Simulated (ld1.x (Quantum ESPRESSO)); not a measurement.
# Pd, PAW: a sweep of the rcutus of the p waves

Aim: generate and test one potential in full, then change the rcutus of the p waves and see what happens to hardness, ghosts and transferability.

The numbers are computed with ld1.x (Quantum ESPRESSO) 7.5 (PBE, scalar-relativistic, spin-unpolarised reference atom).

### 1 The design

Typed settings, in words:

```
element                 : palladium (Pd, Z = 46)
type                    : PAW
frozen core             : [Ar] 3d10
valence charge          : 18
reference configuration : 4s2 4p6 4d9.75 5s0 5p0 (charge +0.25)
partial waves           : 4s (bound): rcut 1.50, rcutus 1.90 bohr; 5s (bound, empty): rcut 1.50, rcutus 1.90 bohr; 4p (bound): rcut 1.55, rcutus 2.32 bohr; 5p (bound, empty): rcut 1.55, rcutus 2.32 bohr; 4d (bound): rcut 1.45, rcutus 1.85 bohr; 4d channel at 0.05 Ry: rcut 1.45, rcutus 1.85 bohr
local potential         : all-electron potential smoothed inside 1.70 bohr (lloc = -1)
core correction         : Bessel-smoothed model core, default radius (core density twice the valence density)
augmentation charge     : PSQ, inside the norm-conserving radii
```

### 2 Generation of the first potential

The input, Pd.in:

```
 &input
   title='Pd', zed=46., rel=1, dft='PBE', iswitch=3,
   config='[Kr] 4d9.75 5s0 5p0',
   nld=3, rlderiv=2.55, eminld=-8.0, emaxld=5.0, deld=0.04
 /
 &inputp
   pseudotype=3, lpaw=.true., tm=.true., lloc=-1, rcloc=1.70,
   nlcc=.true., new_core_ps=.true.,
   which_augfun='PSQ', rmatch_augfun_nc=.true.,
   file_pseudopw='Pd.UPF', file_wfcaegen='ae.wfc', file_wfcncgen='nc.wfc', file_beta='beta', file_chi='chi', file_wfcusgen='us.wfc'
 /
6
4S  1  0   2.00   0.00  1.50  1.90  0.0
5S  2  0   0.00   0.00  1.50  1.90  0.0
4P  2  1   6.00   0.00  1.55  2.32  0.0
5P  3  1   0.00   0.00  1.55  2.32  0.0
4D  3  2   9.75   0.00  1.45  1.85  0.0
4D  3  2   0.00   0.05  1.45  1.85  0.0
 &test
   configts(1)='4s2 4p6 4d9.75 5s0 5p0'
 /
```

On the command line:

```sh
ld1.x < Pd.in > Pd.out
```

The output, Pd.out (without the banner and most projector matrices):

```text
     Program LD1 v.7.5
     --------------------------- All-electron run ----------------------------

     Pd
     scalar relativistic calculation

     atomic number is 46.00
     dft =PBE   lsd =0 sic =0 latt =0  beta=0.20 tr2=1.0E-14
     Exchange-correlation= PBE
                           (   1   4   3   4   0   0   0)
     mesh =1235 r(mesh) =  99.12271 a.u. xmin = -7.00 dx = 0.01250
     1 Ry =  13.60569312 eV, c = 137.03599908

     n l     nl                  e(Ry)          e(Ha)          e(eV)
     1 0     1S 1( 2.00)     -1776.3817      -888.1909    -24168.9049
     2 0     2S 1( 2.00)      -259.5091      -129.7546     -3530.8016
     2 1     2P 1( 6.00)      -232.6776      -116.3388     -3165.7399
     3 0     3S 1( 2.00)       -46.9364       -23.4682      -638.6026
     3 1     3P 1( 6.00)       -38.1170       -19.0585      -518.6079
     4 0     4S 1( 2.00)        -6.4590        -3.2295       -87.8787
     4 1     4P 1( 6.00)        -3.9494        -1.9747       -53.7336
     3 2     3D 1(10.00)       -24.1109       -12.0555      -328.0461
     4 2     4D 1( 9.75)        -0.4731        -0.2365        -6.4365
     5 0     5S 1( 0.00)        -0.3732        -0.1866        -5.0774
     5 1     5P 1( 0.00)        -0.1131        -0.0566        -1.5394

     final scf error:  2.6E-15 reached in  28 iterations

     Etot =  -10091.692491 Ry,   -5045.846246 Ha, -137304.471126 eV

     Ekin =   10467.682861 Ry,    5233.841431 Ha,  142420.080720 eV
     Encl =  -24378.139214 Ry,  -12189.069607 Ha, -331681.481062 eV
     Eh   =    4106.452834 Ry,    2053.226417 Ha,   55871.137087 eV
     Exc  =    -287.688972 Ry,    -143.844486 Ha,   -3914.207871 eV

     normalization and overlap integrals

     s(1S/1S) =  1.000000  <r> =   0.0319  <r2> =    0.0014  r(max) =   0.0207
     s(2S/2S) =  1.000000  <r> =   0.1383  <r2> =    0.0226  r(max) =   0.1175
     s(2P/2P) =  1.000000  <r> =   0.1206  <r2> =    0.0178  r(max) =   0.0938
     s(3S/3S) =  1.000000  <r> =   0.3793  <r2> =    0.1646  r(max) =   0.3401
     s(3P/3P) =  1.000000  <r> =   0.3787  <r2> =    0.1666  r(max) =   0.3358
     s(4S/4S) =  1.000000  <r> =   0.9467  <r2> =    1.0166  r(max) =   0.8469
     s(4P/4P) =  1.000000  <r> =   1.0437  <r2> =    1.2513  r(max) =   0.9129
     s(3D/3D) =  1.000000  <r> =   0.3576  <r2> =    0.1526  r(max) =   0.2819
     s(4D/4D) =  1.000000  <r> =   1.5517  <r2> =    3.0473  r(max) =   1.1012
     s(5S/5S) =  1.000000  <r> =   3.2676  <r2> =   12.4031  r(max) =   2.6087
     s(5P/5P) =  1.000000  <r> =   5.0315  <r2> =   30.2097  r(max) =   3.8917

     ------------------------ End of All-electron run ------------------------

     --------------------- Generating PAW atomic setup --------------------

      Generating local potential from pseudized AE potential:
      Matching radius rcloc =   1.7000

      Local pseudo, rcloc= 1.684 Estimated cut-off energy=     8.90 Ry

      Computing core charge for nlcc:

       r > 0.61 : true rho core
      Core charge pseudized with two Bessel functions
      Integrated core pseudo-charge :  17.07
      Wfc-us  4S rcutus= 1.909  Estimated cut-off energy=    15.91 Ry
      Wfc-us  5S rcutus= 1.909  Estimated cut-off energy=    32.39 Ry
      Wfc-us  4P rcutus= 2.331  Estimated cut-off energy=    16.56 Ry
      Wfc-us  5P rcutus= 2.331  Estimated cut-off energy=    12.67 Ry
      Wfc-us  4D rcutus= 1.861  Estimated cut-off energy=    33.50 Ry
      Wfc-us  4D rcutus= 1.861  Estimated cut-off energy=    36.90 Ry

     Required augmentation: PSQ   radius:    2.320000

     Q pseudized with Bessel functions
     Expected ecutrho=     192.8150 due to l1=  2   l2=  2

     Estimated PAW energy = -511.664210 Ryd

     The PAW screened D coefficients
    -0.25556     3.45502     0.00000     0.00000     0.00000     0.00000
     3.45502     2.44061     0.00000     0.00000     0.00000     0.00000
     0.00000     0.00000    -3.27916    -0.27583     0.00000     0.00000
     0.00000     0.00000    -0.27583     0.06174     0.00000     0.00000
     0.00000     0.00000     0.00000     0.00000    -0.76543    -0.44854
     0.00000     0.00000     0.00000     0.00000    -0.44854    -0.25942

     The PAW descreened D coefficients (US)
     1.12051    -0.61961     0.00000     0.00000     0.00000     0.00000
    -0.61961    -2.33416     0.00000     0.00000     0.00000     0.00000
     0.00000     0.00000     3.70319     0.86086     0.00000     0.00000
     0.00000     0.00000     0.86086     0.20835     0.00000     0.00000
     0.00000     0.00000     0.00000     0.00000     1.20496     0.85809
     0.00000     0.00000     0.00000     0.00000     0.85809     0.60086

     ------------------- End of pseudopotential generation -------------------

     [... the all-electron block is printed once more ...]


     Computing logarithmic derivative in   2.56031

       Warning: n=3, l=1 expected 1 nodes, found 0
       Setting wfc to zero for this iteration
       (This warning will only be printed once per wavefunction)

       Zero norm: self consistency problem; state:  5 (l=  1, j=0.0)
     Computing logarithmic derivative in   2.56031
     Computing the partial wave expansion
     R is outside the sphere for l=    0 j= 0.00
     R is outside the sphere for l=    0 j= 0.00
     R is outside the sphere for l=    1 j= 0.00
     R is outside the sphere for l=    1 j= 0.00
     R is outside the sphere for l=    2 j= 0.00
     R is outside the sphere for l=    2 j= 0.00

     ---------------------- Testing the pseudopotential ----------------------

     Pd
     scalar relativistic calculation

     atomic number is 46.00   valence charge is 18.00
     dft = SLA  PW   PBX  PBC   lsd =0 sic =0 latt =0  beta=0.20 tr2=1.0E-14
     mesh =1235 r(mesh) =  99.12271 xmin = -7.00 dx = 0.01250

     n l     nl             e AE (Ry)        e PS (Ry)    De AE-PS (Ry)
     1 0     4S   1( 2.00)       -6.45897       -6.45897        0.00000
     2 1     4P   1( 6.00)       -3.94935       -3.94935        0.00000
     3 2     4D   1( 9.75)       -0.47307       -0.47308        0.00000
     2 0     5S   1( 0.00)       -0.37318       -0.37318        0.00000
     3 1     5P   1( 0.00)       -0.11314       -0.11314        0.00000

     eps = 2.9E-17  iter =  6

     Etot =  -10091.692491 Ry,   -5045.846246 Ha, -137304.471126 eV
     Etotps =  -511.664220 Ry,    -255.832110 Ha,   -6961.546363 eV

     Ekin =     344.579185 Ry,     172.289592 Ha,    4688.238643 eV
     Encl =    -791.423836 Ry,    -395.711918 Ha,  -10767.869847 eV
     Ehrt =     222.869399 Ry,     111.434699 Ha,    3032.292644 eV
     Ecxc =    -287.688967 Ry,    -143.844484 Ha,   -3914.207802 eV
     (Ecc =     -78.882553 Ry,     -39.441276 Ha,   -1073.251806 eV)

     ---------------------- End of pseudopotential test ----------------------
```

Wall time 3.5 s (1 thread, shared host). This counts the later configuration tests of the new file too.

Partial waves on a coarse radial grid (AE all-electron, PS pseudo):

```csv
r (bohr),4s AE,4s PS,5s AE,5s PS
0.116,0.3614,0.2234,0.0908,0.2699
0.232,-0.5366,0.4338,-0.1374,0.5089
0.348,-0.5370,0.6193,-0.1264,0.6906
0.464,0.0727,0.7702,0.0388,0.7974
0.580,0.6753,0.8794,0.1874,0.8223
0.696,1.0489,0.9437,0.2573,0.7696
0.812,1.1931,0.9631,0.2502,0.6532
0.928,1.1754,0.9411,0.1887,0.4932
1.044,1.0666,0.8841,0.0968,0.3124
1.160,0.9191,0.8007,-0.0069,0.1318
1.276,0.7651,0.7003,-0.1104,-0.0324
1.392,0.6218,0.5929,-0.2069,-0.1706
1.508,0.4968,0.4871,-0.2928,-0.2804
1.624,0.3919,0.3900,-0.3668,-0.3645
1.740,0.3064,0.3063,-0.4289,-0.4290
1.856,0.2377,0.2377,-0.4798,-0.4798
1.972,0.1834,0.1834,-0.5203,-0.5203
2.088,0.1408,0.1408,-0.5516,-0.5516
2.204,0.1078,0.1078,-0.5746,-0.5746
2.320,0.0822,0.0822,-0.5906,-0.5906
2.436,0.0626,0.0626,-0.6005,-0.6005
2.552,0.0475,0.0475,-0.6050,-0.6050
2.668,0.0360,0.0360,-0.6051,-0.6051
2.784,0.0273,0.0273,-0.6014,-0.6014
2.900,0.0206,0.0206,-0.5946,-0.5946
3.016,0.0156,0.0156,-0.5851,-0.5851
```

### 3 Testing the new file in other configurations

The input, Pd.test.in:

```
 &input
   title='Pd', zed=46., rel=1, dft='PBE', iswitch=2,
   config='[Kr] 4d9.75 5s0 5p0'
 /
 &test
   file_pseudo='Pd.UPF', nconf=8,
   configts(1)='4s2 4p6 4d9.75 5s0 5p0',
   configts(2)='4s2 4p6 4d10 5s0 5p0',
   configts(3)='4s2 4p6 4d9 5s0 5p0',
   configts(4)='4s2 4p6 4d8 5s0 5p0',
   configts(5)='4s2 4p6 4d7 5s0 5p0',
   configts(6)='4s2 4p6 4d9.5 5s0 5p0',
   configts(7)='4s1 4p6 4d10 5s0 5p0',
   configts(8)='4s2 4p6 4d9 5s1 5p0'
 /
```

On the command line:

```sh
ld1.x < Pd.test.in > Pd.test.out
```

Pd.test.out, the pseudopotential blocks, each with the warnings that came before it:

```text
     Warning: n=3, l=1 expected 1 nodes, found 0
     ---------------------- Testing the pseudopotential ----------------------

     Pd
     scalar relativistic calculation

     atomic number is 46.00   valence charge is 18.00
     dft =SLA  PW   PBX  PBC   lsd =0 sic =0 latt =0  beta=0.20 tr2=1.0E-14
     mesh =1235 r(mesh) =  99.12271 xmin = -7.00 dx = 0.01250

     n l     nl             e AE (Ry)        e PS (Ry)    De AE-PS (Ry)
     1 0     4S   1( 2.00)       -6.45897       -6.45897        0.00000
     2 1     4P   1( 6.00)       -3.94935       -3.94935        0.00000
     3 2     4D   1( 9.75)       -0.47307       -0.47308        0.00000
     2 0     5S   1( 0.00)       -0.37318       -0.37318        0.00000
     3 1     5P   1( 0.00)       -0.11314       -0.11314        0.00000

     eps = 2.9E-17  iter =  6

     Etot =  -10091.692491 Ry,   -5045.846246 Ha, -137304.471126 eV
     Etotps =  -511.664220 Ry,    -255.832110 Ha,   -6961.546363 eV

     Ekin =     344.579185 Ry,     172.289592 Ha,    4688.238643 eV
     Encl =    -791.423836 Ry,    -395.711918 Ha,  -10767.869847 eV
     Ehrt =     222.869399 Ry,     111.434699 Ha,    3032.292644 eV
     Ecxc =    -287.688967 Ry,    -143.844484 Ha,   -3914.207802 eV
     (Ecc =     -78.882553 Ry,     -39.441276 Ha,   -1073.251806 eV)

     ---------------------- End of pseudopotential test ----------------------

     ---------------------- Testing the pseudopotential ----------------------

     Pd
     scalar relativistic calculation

     atomic number is 46.00   valence charge is 18.00
     dft =SLA  PW   PBX  PBC   lsd =0 sic =0 latt =0  beta=0.20 tr2=1.0E-14
     mesh =1235 r(mesh) =  99.12271 xmin = -7.00 dx = 0.01250

     n l     nl             e AE (Ry)        e PS (Ry)    De AE-PS (Ry)
     1 0     4S   1( 2.00)       -6.27173       -6.27174        0.00001
     2 1     4P   1( 6.00)       -3.76303       -3.76304        0.00001
     3 2     4D   1(10.00)       -0.29749       -0.29750        0.00001
     2 0     5S   1( 0.00)       -0.24415       -0.24414       -0.00000
     3 1     5P   1( 0.00)       -0.02302       -0.02302        0.00000

     eps = 9.3E-15  iter = 10

     Etot =  -10091.788518 Ry,   -5045.894259 Ha, -137305.777636 eV
     Etotps =  -511.760243 Ry,    -255.880122 Ha,   -6962.852825 eV
     dEtot_ae =      -0.096027 Ry
     dEtot_ps =      -0.096023 Ry,   Delta E=      -0.000004 Ry

     Ekin =     344.626163 Ry,     172.313082 Ha,    4688.877819 eV
     Encl =    -794.695115 Ry,    -397.347558 Ha,  -10812.377864 eV
     Ehrt =     226.141339 Ry,     113.070670 Ha,    3076.809664 eV
     Ecxc =    -287.832631 Ry,    -143.916315 Ha,   -3916.162445 eV
     (Ecc =     -78.882553 Ry,     -39.441276 Ha,   -1073.251806 eV)

     ---------------------- End of pseudopotential test ----------------------

     ---------------------- Testing the pseudopotential ----------------------

     Pd
     scalar relativistic calculation

     atomic number is 46.00   valence charge is 18.00
     dft =SLA  PW   PBX  PBC   lsd =0 sic =0 latt =0  beta=0.20 tr2=1.0E-14
     mesh =1235 r(mesh) =  99.12271 xmin = -7.00 dx = 0.01250

     n l     nl             e AE (Ry)        e PS (Ry)    De AE-PS (Ry)
     1 0     4S   1( 2.00)       -7.10592       -7.10596        0.00005
     2 1     4P   1( 6.00)       -4.59111       -4.59113        0.00003
     3 2     4D   1( 9.00)       -1.07411       -1.07409       -0.00002
     2 0     5S   1( 0.00)       -0.81158       -0.81157       -0.00001
     3 1     5P   1( 0.00)       -0.45944       -0.45944        0.00000

     eps = 9.7E-15  iter =  9

     Etot =  -10091.118567 Ry,   -5045.559283 Ha, -137296.662487 eV
     Etotps =  -511.090293 Ry,    -255.545146 Ha,   -6953.737684 eV
     dEtot_ae =       0.573924 Ry
     dEtot_ps =       0.573927 Ry,   Delta E=      -0.000003 Ry

     Ekin =     344.115151 Ry,     172.057575 Ha,    4681.925139 eV
     Encl =    -779.980883 Ry,    -389.990441 Ha,  -10612.180531 eV
     Ehrt =     211.925391 Ry,     105.962696 Ha,    2883.391841 eV
     Ecxc =    -287.149952 Ry,    -143.574976 Ha,   -3906.874132 eV
     (Ecc =     -78.882553 Ry,     -39.441276 Ha,   -1073.251806 eV)

     ---------------------- End of pseudopotential test ----------------------

     ---------------------- Testing the pseudopotential ----------------------

     Pd
     scalar relativistic calculation

     atomic number is 46.00   valence charge is 18.00
     dft =SLA  PW   PBX  PBC   lsd =0 sic =0 latt =0  beta=0.20 tr2=1.0E-14
     mesh =1235 r(mesh) =  99.12271 xmin = -7.00 dx = 0.01250

     n l     nl             e AE (Ry)        e PS (Ry)    De AE-PS (Ry)
     1 0     4S   1( 2.00)       -8.12019       -8.12065        0.00046
     2 1     4P   1( 6.00)       -5.59285       -5.59317        0.00031
     3 2     4D   1( 8.00)       -2.00839       -2.00843        0.00004
     2 0     5S   1( 0.00)       -1.48819       -1.48811       -0.00008
     3 1     5P   1( 0.00)       -1.03472       -0.41515       -0.61956  !

     eps = 5.9E-15  iter = 14

     Etot =  -10089.588436 Ry,   -5044.794218 Ha, -137275.843995 eV
     Etotps =  -509.560072 Ry,    -254.780036 Ha,   -6932.917961 eV
     dEtot_ae =       2.104055 Ry
     dEtot_ps =       2.104149 Ry,   Delta E=      -0.000093 Ry

     Ekin =     342.549831 Ry,     171.274915 Ha,    4660.627877 eV
     Encl =    -761.551836 Ry,    -380.775918 Ha,  -10361.440582 eV
     Ehrt =     195.664733 Ry,      97.832366 Ha,    2662.154308 eV
     Ecxc =    -286.222799 Ry,    -143.111399 Ha,   -3894.259564 eV
     (Ecc =     -78.882553 Ry,     -39.441276 Ha,   -1073.251806 eV)

     ---------------------- End of pseudopotential test ----------------------

     ---------------------- Testing the pseudopotential ----------------------

     Pd
     scalar relativistic calculation

     atomic number is 46.00   valence charge is 18.00
     dft =SLA  PW   PBX  PBC   lsd =0 sic =0 latt =0  beta=0.20 tr2=1.0E-14
     mesh =1235 r(mesh) =  99.12271 xmin = -7.00 dx = 0.01250

     n l     nl             e AE (Ry)        e PS (Ry)    De AE-PS (Ry)
     1 0     4S   1( 2.00)       -9.26640       -9.26812        0.00171
     2 1     4P   1( 6.00)       -6.72078       -6.72200        0.00122
     3 2     4D   1( 7.00)       -3.06040       -3.06097        0.00057
     2 0     5S   1( 0.00)       -2.24747       -2.24725       -0.00022
     3 1     5P   1( 0.00)       -1.70442       -0.78063       -0.92378  !

     eps = 2.1E-15  iter = 10

     Etot =  -10087.063043 Ry,   -5043.531521 Ha, -137241.484272 eV
     Etotps =  -507.034169 Ry,    -253.517085 Ha,   -6898.551307 eV
     dEtot_ae =       4.629448 Ry
     dEtot_ps =       4.630051 Ry,   Delta E=      -0.000603 Ry

     Ekin =     339.653676 Ry,     169.826838 Ha,    4621.223680 eV
     Encl =    -739.960268 Ry,    -369.980134 Ha,  -10067.672325 eV
     Ehrt =     178.371688 Ry,      89.185844 Ha,    2426.870444 eV
     Ecxc =    -285.099265 Ry,    -142.549632 Ha,   -3878.973106 eV
     (Ecc =     -78.882553 Ry,     -39.441276 Ha,   -1073.251806 eV)

     ---------------------- End of pseudopotential test ----------------------

     ---------------------- Testing the pseudopotential ----------------------

     Pd
     scalar relativistic calculation

     atomic number is 46.00   valence charge is 18.00
     dft =SLA  PW   PBX  PBC   lsd =0 sic =0 latt =0  beta=0.20 tr2=1.0E-14
     mesh =1235 r(mesh) =  99.12271 xmin = -7.00 dx = 0.01250

     n l     nl             e AE (Ry)        e PS (Ry)    De AE-PS (Ry)
     1 0     4S   1( 2.00)       -6.66161       -6.66161        0.00000
     2 1     4P   1( 6.00)       -4.15067       -4.15067        0.00000
     3 2     4D   1( 9.50)       -0.66208       -0.66208       -0.00000
     2 0     5S   1( 0.00)       -0.51149       -0.51149        0.00000
     3 1     5P   1( 0.00)       -0.21806       -0.21806        0.00000

     eps = 1.8E-15  iter =  9

     Etot =  -10091.550850 Ry,   -5045.775425 Ha, -137302.543995 eV
     Etotps =  -511.522584 Ry,    -255.761292 Ha,   -6959.619300 eV
     dEtot_ae =       0.141641 Ry
     dEtot_ps =       0.141636 Ry,   Delta E=       0.000005 Ry

     Ekin =     344.482316 Ry,     172.241158 Ha,    4686.920674 eV
     Encl =    -787.864012 Ry,    -393.932006 Ha,  -10719.435965 eV
     Ehrt =     219.385352 Ry,     109.692676 Ha,    2984.889769 eV
     Ecxc =    -287.526239 Ry,    -143.763120 Ha,   -3911.993779 eV
     (Ecc =     -78.882553 Ry,     -39.441276 Ha,   -1073.251806 eV)

     ---------------------- End of pseudopotential test ----------------------
```

2 tests gave no usable energy difference (4s1 4p6 4d10 5s0 5p0; 4s2 4p6 4d9 5s1 5p0); the test run stopped with "negative rho".

Energies count from the reference configuration 4s2 4p6 4d9.75 5s0 5p0; the error is all-electron less pseudo.

```csv
valence configuration,charge,ΔE all-electron (eV),error AE − PS (meV)
4s2 4p6 4d10 5s0 5p0,0,-1.307,-0.1
4s2 4p6 4d9 5s0 5p0,+1,7.809,0.0
4s2 4p6 4d8 5s0 5p0,+2,28.627,-1.3
4s2 4p6 4d7 5s0 5p0,+3,62.987,-8.2
4s2 4p6 4d9.5 5s0 5p0,+0.5,1.927,+0.1
```

### 4 Scattering by logarithmic derivatives

Taken from the files of the generation run. The phase is arctan(r·u′/u) with u = r·R, unwrapped, with energies in Ry. A pole is an energy at which the radial function vanishes at the test radius. The pseudo phase is shifted by a multiple of π to meet the all-electron one at the reference energy. Levels narrower than the energy grid can be missing from the poles. Left out: s, where the overlap operator is not positive , so their phases aren't trusted. The last column is the largest difference on the grid between −1 and +1 Ry.

| channel | radius (bohr) | reference (Ry) | poles AE | poles PS | window around the reference with phases within 0.05 rad (Ry) | largest difference near zero (rad) |
| --- | --- | --- | --- | --- | --- | --- |
| p | 2.56 | -0.11 | -3.91, 3.45 | -3.91, 3.12 | below 4.0 | 0.017 |
| d | 2.56 | -0.47 | -0.16 | -0.16 | the whole range | 0.000 |

Phases (rad) along the scan:

```csv
E (Ry),p AE,p PS,d AE,d PS
-8.00,1.426,1.426,1.433,1.433
-7.52,1.421,1.421,1.429,1.429
-7.04,1.415,1.415,1.424,1.424
-6.56,1.409,1.408,1.419,1.419
-6.08,1.401,1.400,1.413,1.413
-5.60,1.391,1.391,1.406,1.406
-5.12,1.379,1.379,1.399,1.399
-4.64,1.360,1.359,1.390,1.390
-4.16,1.285,1.284,1.379,1.379
-3.68,-1.733,-1.734,1.367,1.367
-3.20,-1.781,-1.781,1.351,1.351
-2.72,-1.809,-1.810,1.331,1.331
-2.24,-1.839,-1.841,1.302,1.302
-1.76,-1.879,-1.880,1.257,1.257
-1.28,-1.935,-1.936,1.165,1.164
-0.80,-2.024,-2.025,0.753,0.753
-0.32,-2.190,-2.190,-1.417,-1.417
0.16,-2.572,-2.573,-1.710,-1.710
0.64,-3.427,-3.439,-1.829,-1.829
1.12,-4.125,-4.142,-1.947,-1.948
1.60,-4.409,-4.426,-2.137,-2.138
2.08,-4.543,-4.562,-2.565,-2.568
2.56,-4.622,-4.645,-3.485,-3.491
3.04,-4.676,-4.704,-4.139,-4.143
3.52,-4.718,-4.755,-4.398,-4.400
4.00,-4.753,-4.805,-4.522,-4.524
4.48,-4.787,-4.864,-4.597,-4.598
4.96,-4.822,-4.950,-4.647,-4.649
```

### 5 Plane-wave convergence, by spherical Bessel functions

This step uses the generator's waves and projectors in a separate script. Basis: spherical Bessel functions vanishing at 20 bohr, q² up to the cutoff; potential fixed at the reference.

No cutoffs are read. The overlap operator is not positive in s (lowest eigenvalue -0.017), so the test is not defined there. The ghost test is not conclusive.

(Continued in part 2 of 2.)
